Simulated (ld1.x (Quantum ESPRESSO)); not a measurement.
# How the rcutus of the d waves shapes an ultrasoft potential for Lu

One potential is built and tested. Then the rcutus of the d waves is changed, to learn what it costs or gains.

Method: ld1.x (Quantum ESPRESSO) 7.5, LDA (PZ), scalar-relativistic.

## (1) Starting point

The settings as typed:

```json
{"element": "lutetium (Lu, Z = 71)", "type": "ultrasoft", "frozen core": "[Kr]", "valence charge": "35", "reference configuration": "4d10 4f14 5s2 5p6 5d1 6s1.75 6p0.25", "partial waves": "5s (bound): rcut 1.50, rcutus 1.95 bohr; 6s (bound): rcut 1.50, rcutus 1.95 bohr; 5p (bound): rcut 1.85, rcutus 2.45 bohr; 6p (bound): rcut 1.85, rcutus 2.45 bohr; 4d (bound): rcut 0.75, rcutus 0.90 bohr; 5d (bound): rcut 0.75, rcutus 0.90 bohr; 4f (bound): rcut 1.00, rcutus 1.25 bohr; 4f channel at 0.65 Ry: rcut 1.00, rcutus 1.25 bohr", "local potential": "all-electron potential smoothed inside 1.50 bohr (lloc = -1)", "core correction": "not asked for", "augmentation charge": "PSQ, radius 0.70 bohr"}
```

An earlier all-electron run gives the scale for the radii.

All-electron outer shells of the reference configuration (LDA (PZ), scalar-relativistic, ld1.x):

```tsv
shell	level (eV)	outermost node (bohr)	outermost maximum (bohr)
4s	-484.94	0.25	0.44
4p	-357.85	0.25	0.47
4d	-192.09	0.23	0.48
5s	-61.57	0.57	1.04
5p	-32.16	0.61	1.19
4f	-10.19	–	0.47
6s	-5.04	1.41	3.00
5d	-2.22	0.68	1.84
6p	-1.59	1.73	4.26
```

## (2) Generation of the first potential

Lu.in

```
 &input
   title='Lu', zed=71., rel=1, dft='PZ', iswitch=3,
   config='[Xe] 4f14 5d1 6s1.75 6p0.25',
   nld=4, rlderiv=2.65, eminld=-16.0, emaxld=5.0, deld=0.04
 /
 &inputp
   pseudotype=3, tm=.true., lloc=-1, rcloc=1.50,
   nlcc=.false.,
   which_augfun='PSQ', rmatch_augfun=0.70,
   file_pseudopw='Lu.UPF', file_wfcaegen='ae.wfc', file_wfcncgen='nc.wfc', file_beta='beta', file_chi='chi', file_wfcusgen='us.wfc'
 /
8
5S  1  0   2.00   0.00  1.50  1.95  0.0
6S  2  0   1.75   0.00  1.50  1.95  0.0
5P  2  1   6.00   0.00  1.85  2.45  0.0
6P  3  1   0.25   0.00  1.85  2.45  0.0
4D  3  2  10.00   0.00  0.75  0.90  0.0
5D  4  2   1.00   0.00  0.75  0.90  0.0
4F  4  3  14.00   0.00  1.00  1.25  0.0
4F  4  3   0.00   0.65  1.00  1.25  0.0
 &test
   configts(1)='4d10 4f14 5s2 5p6 5d1 6s1.75 6p0.25'
 /
```

Run with:

```
$ ld1.x < Lu.in > Lu.out
```

What the program wrote to Lu.out (without the banner and most projector matrices):

```text
     Program LD1 v.7.5
     --------------------------- All-electron run ----------------------------

     Lu
     scalar relativistic calculation

     atomic number is 71.00
     dft =PZ   lsd =0 sic =0 latt =0  beta=0.20 tr2=1.0E-14
     Exchange-correlation= PZ
                           (   1   1   0   0   0   0   0)
     mesh =1271 r(mesh) = 100.71756 a.u. xmin = -7.00 dx = 0.01250
     1 Ry =  13.60569312 eV, c = 137.03599908

     n l     nl                  e(Ry)          e(Ha)          e(eV)
     1 0     1S 1( 2.00)     -4644.5169     -2322.2584    -63191.8710
     2 0     2S 1( 2.00)      -790.7133      -395.3566    -10758.2020
     2 1     2P 1( 6.00)      -695.8789      -347.9394     -9467.9143
     3 0     3S 1( 2.00)      -179.1732       -89.5866     -2437.7749
     3 1     3P 1( 6.00)      -150.7195       -75.3598     -2050.6436
     4 0     4S 1( 2.00)       -35.6424       -17.8212      -484.9396
     4 1     4P 1( 6.00)       -26.3014       -13.1507      -357.8488
     3 2     3D 1(10.00)      -116.5037       -58.2518     -1585.1131
     5 0     5S 1( 2.00)        -4.5255        -2.2627       -61.5722
     5 1     5P 1( 6.00)        -2.3638        -1.1819       -32.1612
     4 2     4D 1(10.00)       -14.1184        -7.0592      -192.0902
     4 3     4F 1(14.00)        -0.7488        -0.3744       -10.1885
     5 2     5D 1( 1.00)        -0.1628        -0.0814        -2.2146
     6 0     6S 1( 1.75)        -0.3707        -0.1854        -5.0440
     6 1     6P 1( 0.25)        -0.1165        -0.0583        -1.5852

     final scf error:  5.6E-15 reached in  34 iterations

     Etot =  -29108.989311 Ry,  -14554.494655 Ha, -396047.975685 eV

     Ekin =   31803.550295 Ry,   15901.775147 Ha,  432709.345530 eV
     Encl =  -71751.299460 Ry,  -35875.649730 Ha, -976226.161624 eV
     Eh   =   11421.390184 Ry,    5710.695092 Ha,  155395.929886 eV
     Exc  =    -582.630330 Ry,    -291.315165 Ha,   -7927.089477 eV

     normalization and overlap integrals

     s(1S/1S) =  1.000000  <r> =   0.0193  <r2> =    0.0005  r(max) =   0.0121
     s(2S/2S) =  1.000000  <r> =   0.0819  <r2> =    0.0079  r(max) =   0.0698
     s(2P/2P) =  1.000000  <r> =   0.0729  <r2> =    0.0065  r(max) =   0.0564
     s(3S/3S) =  1.000000  <r> =   0.2128  <r2> =    0.0518  r(max) =   0.1969
     s(3P/3P) =  1.000000  <r> =   0.2125  <r2> =    0.0523  r(max) =   0.1944
     s(4S/4S) =  1.000000  <r> =   0.4782  <r2> =    0.2583  r(max) =   0.4437
     s(4P/4P) =  1.000000  <r> =   0.5081  <r2> =    0.2939  r(max) =   0.4664
     s(3D/3D) =  1.000000  <r> =   0.1925  <r2> =    0.0435  r(max) =   0.1572
     s(5S/5S) =  1.000000  <r> =   1.1707  <r2> =    1.5447  r(max) =   1.0380
     s(5P/5P) =  1.000000  <r> =   1.3955  <r2> =    2.2219  r(max) =   1.1910
     s(4D/4D) =  1.000000  <r> =   0.5478  <r2> =    0.3485  r(max) =   0.4782
     s(4F/4F) =  1.000000  <r> =   0.7244  <r2> =    0.7007  r(max) =   0.4664
     s(5D/5D) =  1.000000  <r> =   2.8286  <r2> =   10.1805  r(max) =   1.8447
     s(6S/6S) =  1.000000  <r> =   3.5876  <r2> =   14.6919  r(max) =   3.0036
     s(6P/6P) =  1.000000  <r> =   5.2594  <r2> =   32.0853  r(max) =   4.2623

     ------------------------ End of All-electron run ------------------------

     --------------------- Generating US pseudopotential ---------------------

      Generating local potential from pseudized AE potential:
      Matching radius rcloc =   1.5000

      Local pseudo, rcloc= 1.510 Estimated cut-off energy=    10.92 Ry
      Wfc-us  5S rcutus= 1.939  Estimated cut-off energy=    14.74 Ry
      Wfc-us  6S rcutus= 1.939  Estimated cut-off energy=    29.85 Ry
      Wfc-us  5P rcutus= 2.429  Estimated cut-off energy=    14.67 Ry
      Wfc-us  6P rcutus= 2.429  Estimated cut-off energy=    27.50 Ry
      Wfc-us  4D rcutus= 0.893  Estimated cut-off energy=   152.96 Ry
      Wfc-us  5D rcutus= 0.893  Estimated cut-off energy=   268.28 Ry
      Wfc-us  4F rcutus= 1.237  Estimated cut-off energy=   104.50 Ry
      Wfc-us  4F rcutus= 1.237  Estimated cut-off energy=   156.07 Ry

     Q pseudized with Bessel functions
     Expected ecutrho=    1100.5077 due to l1=  3   l2=  3

     ------------------- End of pseudopotential generation -------------------

     [... the all-electron block is printed once more ...]


     Computing logarithmic derivative in   2.63423
     Computing logarithmic derivative in   2.63423
     Computing the partial wave expansion
     R is outside the sphere for l=    0 j= 0.00
     R is outside the sphere for l=    0 j= 0.00
     R is outside the sphere for l=    1 j= 0.00
     R is outside the sphere for l=    1 j= 0.00
     R is outside the sphere for l=    2 j= 0.00
     R is outside the sphere for l=    2 j= 0.00
     R is outside the sphere for l=    3 j= 0.00
     R is outside the sphere for l=    3 j= 0.00

     ---------------------- Testing the pseudopotential ----------------------

     Lu
     scalar relativistic calculation

     atomic number is 71.00   valence charge is 35.00
     dft =PZ   lsd =0 sic =0 latt =0  beta=0.20 tr2=1.0E-14
     mesh =1271 r(mesh) = 100.71756 xmin = -7.00 dx = 0.01250

     n l     nl             e AE (Ry)        e PS (Ry)    De AE-PS (Ry)
     3 2     4D   1(10.00)      -14.11837      -14.11831       -0.00006
     4 3     4F   1(14.00)       -0.74884       -0.74881       -0.00003
     1 0     5S   1( 2.00)       -4.52547       -4.52548        0.00001
     2 1     5P   1( 6.00)       -2.36381       -2.36381        0.00000
     4 2     5D   1( 1.00)       -0.16277       -0.16270       -0.00008
     2 0     6S   1( 1.75)       -0.37073       -0.37074        0.00001
     3 1     6P   1( 0.25)       -0.11651       -0.11651        0.00001

     eps = 4.6E-15  iter =  9

     Etot =  -29108.989311 Ry,  -14554.494655 Ha, -396047.975685 eV
     Etotps = -1399.085941 Ry,    -699.542971 Ha,  -19035.533966 eV

     Ekin =     298.450724 Ry,     149.225362 Ha,    4060.628963 eV
     Encl =   -2842.817208 Ry,   -1421.408604 Ha,  -38678.498543 eV
     Ehrt =    1251.234832 Ry,     625.617416 Ha,   17023.917149 eV
     Ecxc =     -87.333204 Ry,     -43.666602 Ha,   -1188.228767 eV
     Epseu=     -18.621085 Ry,      -9.310542 Ha,    -253.352768 eV

     ---------------------- End of pseudopotential test ----------------------
```

It took 5.1 s on 1 thread, shared host. (Generation and the later configuration tests together.)

All-electron and pseudo partial waves u(r) = r·R(r), from the program's wave files:

```tsv
r (bohr)	5d AE	5d PS
0.123	0.1567	-0.0489
0.245	-0.0463	-0.2775
0.368	-0.2261	-0.5220
0.490	-0.2118	-0.4981
0.613	-0.0884	-0.2256
0.735	0.0631	0.0423
0.858	0.2064	0.2063
0.980	0.3251	0.3251
1.103	0.4189	0.4189
1.225	0.4883	0.4883
1.348	0.5384	0.5384
1.470	0.5720	0.5720
1.593	0.5931	0.5931
1.715	0.6043	0.6043
1.838	0.6078	0.6078
1.960	0.6057	0.6057
2.083	0.5991	0.5991
2.205	0.5893	0.5893
2.328	0.5771	0.5771
2.450	0.5633	0.5633
2.573	0.5483	0.5483
2.695	0.5325	0.5325
2.818	0.5161	0.5161
2.940	0.4996	0.4996
3.063	0.4828	0.4828
3.185	0.4662	0.4662
```

## (3) Testing the new file in other configurations

Lu.test.in

```
 &input
   title='Lu', zed=71., rel=1, dft='PZ', iswitch=2,
   config='[Xe] 4f14 5d1 6s1.75 6p0.25'
 /
 &test
   file_pseudo='Lu.UPF', nconf=10,
   configts(1)='4d10 4f14 5s2 5p6 5d1 6s1.75 6p0.25',
   configts(2)='4d10 4f14 5s2 5p6 5d1 6s2 6p0',
   configts(3)='4d10 4f14 5s2 5p6 5d1 6s1 6p0',
   configts(4)='4d10 4f14 5s2 5p6 5d1 6s0 6p0',
   configts(5)='4d10 4f14 5s2 5p6 5d1 6s1 6p1',
   configts(6)='4d10 4f14 5s2 5p6 5d1.5 6s1.5 6p0',
   configts(7)='4d10 4f13 5s2 5p6 5d2 6s1 6p0',
   configts(8)='4d10 4f14 5s2 5p5 5d1 6s2 6p0',
   configts(9)='4d10 4f14 5s2 5p6 5d1 6s1.75 6p0.25', lsdts(9)=1,
   configts(10)='4d10 4f14 5s2 5p6 5d1 6s2 6p0', lsdts(10)=1
 /
```

Run with:

```
$ ld1.x < Lu.test.in > Lu.test.out
```

Lu.test.out, the pseudopotential blocks, each with the warnings that came before it (excerpt; [...] marks lines left out):

```text
     ---------------------- Testing the pseudopotential ----------------------

     Lu
     scalar relativistic calculation

     atomic number is 71.00   valence charge is 35.00
     dft =PZ   lsd =0 sic =0 latt =0  beta=0.20 tr2=1.0E-14
     mesh =1271 r(mesh) = 100.71756 xmin = -7.00 dx = 0.01250

     n l     nl             e AE (Ry)        e PS (Ry)    De AE-PS (Ry)
     3 2     4D   1(10.00)      -14.11837      -14.11831       -0.00006
     4 3     4F   1(14.00)       -0.74884       -0.74881       -0.00003
     1 0     5S   1( 2.00)       -4.52547       -4.52548        0.00001
     2 1     5P   1( 6.00)       -2.36381       -2.36381        0.00000
     4 2     5D   1( 1.00)       -0.16277       -0.16270       -0.00008
     2 0     6S   1( 1.75)       -0.37073       -0.37074        0.00001
     3 1     6P   1( 0.25)       -0.11651       -0.11651        0.00001

     eps = 4.7E-15  iter =  9

     Etot =  -29108.989311 Ry,  -14554.494655 Ha, -396047.975685 eV
     Etotps = -1399.085941 Ry,    -699.542971 Ha,  -19035.533968 eV

     Ekin =     298.450724 Ry,     149.225362 Ha,    4060.628961 eV
     Encl =   -2842.817209 Ry,   -1421.408604 Ha,  -38678.498544 eV
     Ehrt =    1251.234832 Ry,     625.617416 Ha,   17023.917149 eV
     Ecxc =     -87.333204 Ry,     -43.666602 Ha,   -1188.228767 eV
     Epseu=     -18.621085 Ry,      -9.310542 Ha,    -253.352768 eV

     ---------------------- End of pseudopotential test ----------------------

     Warning: convergence not achieved
     Warning: n=3, l=2 expected 0 nodes, found 1
     ---------------------- Testing the pseudopotential ----------------------

     Lu
     [...]
     n l     nl             e AE (Ry)        e PS (Ry)    De AE-PS (Ry)
     3 2     4D   1(10.00)      -14.09031      -14.07319       -0.01712  !
     4 3     4F   1(14.00)       -0.72079       -0.70452       -0.01627  !
     1 0     5S   1( 2.00)       -4.49721       -4.48380       -0.01341  !
     2 1     5P   1( 6.00)       -2.33576       -2.32355       -0.01221  !
     4 2     5D   1( 1.00)       -0.14105       -0.13378       -0.00727  !
     2 0     6S   1( 2.00)       -0.35336       -0.34628       -0.00708  !
     3 1     6P   1( 0.00)       -0.10286       -0.09768       -0.00519  !

     eps = 2.6E-03  iter =201

     Etot =  -29109.052365 Ry,  -14554.526183 Ha, -396048.833585 eV
     Etotps = -1397.828363 Ry,    -698.914182 Ha,  -19018.423746 eV
     dEtot_ae =      -0.063055 Ry
     dEtot_ps =       1.257578 Ry,   Delta E=      -1.320633 Ry

     [...]
     ---------------------- End of pseudopotential test ----------------------
```

9 tests gave no usable energy difference (4d10 4f14 5s2 5p6 5d1 6s2 6p0; 4d10 4f14 5s2 5p6 5d1 6s1 6p0; 4d10 4f14 5s2 5p6 5d1 6s0 6p0; 4d10 4f14 5s2 5p6 5d1 6s1 6p1; others); the test run stopped with "negative rho".

## (4) Does it scatter like the atom?

Taken from the files of the generation run. The phase is arctan(r·u′/u) with u = r·R, unwrapped, with energies in Ry. A pole is an energy at which the radial function vanishes at the test radius. The pseudo phase is shifted by a multiple of π to meet the all-electron one at the reference energy. Levels narrower than the energy grid can be missing from the poles. Left out: p, where the overlap operator is not positive , so their phases aren't trusted. The last column is the largest difference on the grid between −1 and +1 Ry.

```tsv
channel	radius (bohr)	reference (Ry)	poles AE	poles PS	window around the reference with phases within 0.05 rad (Ry)	largest difference near zero (rad)
s	2.63	-0.37	-4.47, 2.92	-4.47, 2.93	the whole range	0.000
d	2.63	-0.16	0.81	0.81	the whole range	0.001
f	2.63	-0.75	-0.72, 4.22	-0.72, 4.22	the whole range	0.000
```

Phases (rad) along the scan:

```tsv
E (Ry)	d AE	d PS	s AE	s PS
-16.00	1.475	1.475	1.472	1.472
-15.04	1.472	1.472	1.469	1.469
-14.08	1.469	1.469	1.465	1.465
-13.12	1.465	1.465	1.461	1.461
-12.16	1.461	1.461	1.456	1.456
-11.20	1.456	1.456	1.451	1.451
-10.24	1.451	1.451	1.444	1.444
-9.28	1.445	1.445	1.437	1.437
-8.32	1.437	1.437	1.427	1.427
-7.36	1.429	1.429	1.416	1.416
-6.40	1.418	1.418	1.400	1.400
-5.44	1.404	1.404	1.372	1.372
-4.48	1.386	1.386	-1.562	-1.562
-3.52	1.359	1.359	-1.783	-1.783
-2.56	1.315	1.315	-1.846	-1.845
-1.60	1.223	1.223	-1.958	-1.958
-0.64	0.800	0.800	-2.312	-2.312
0.32	-1.368	-1.367	-3.855	-3.855
1.28	-1.671	-1.671	-4.491	-4.491
2.24	-1.851	-1.850	-4.651	-4.651
3.20	-2.348	-2.340	-4.732	-4.732
4.16	-4.081	-4.069	-4.796	-4.795
```

(Continued in part 2 of 2.)
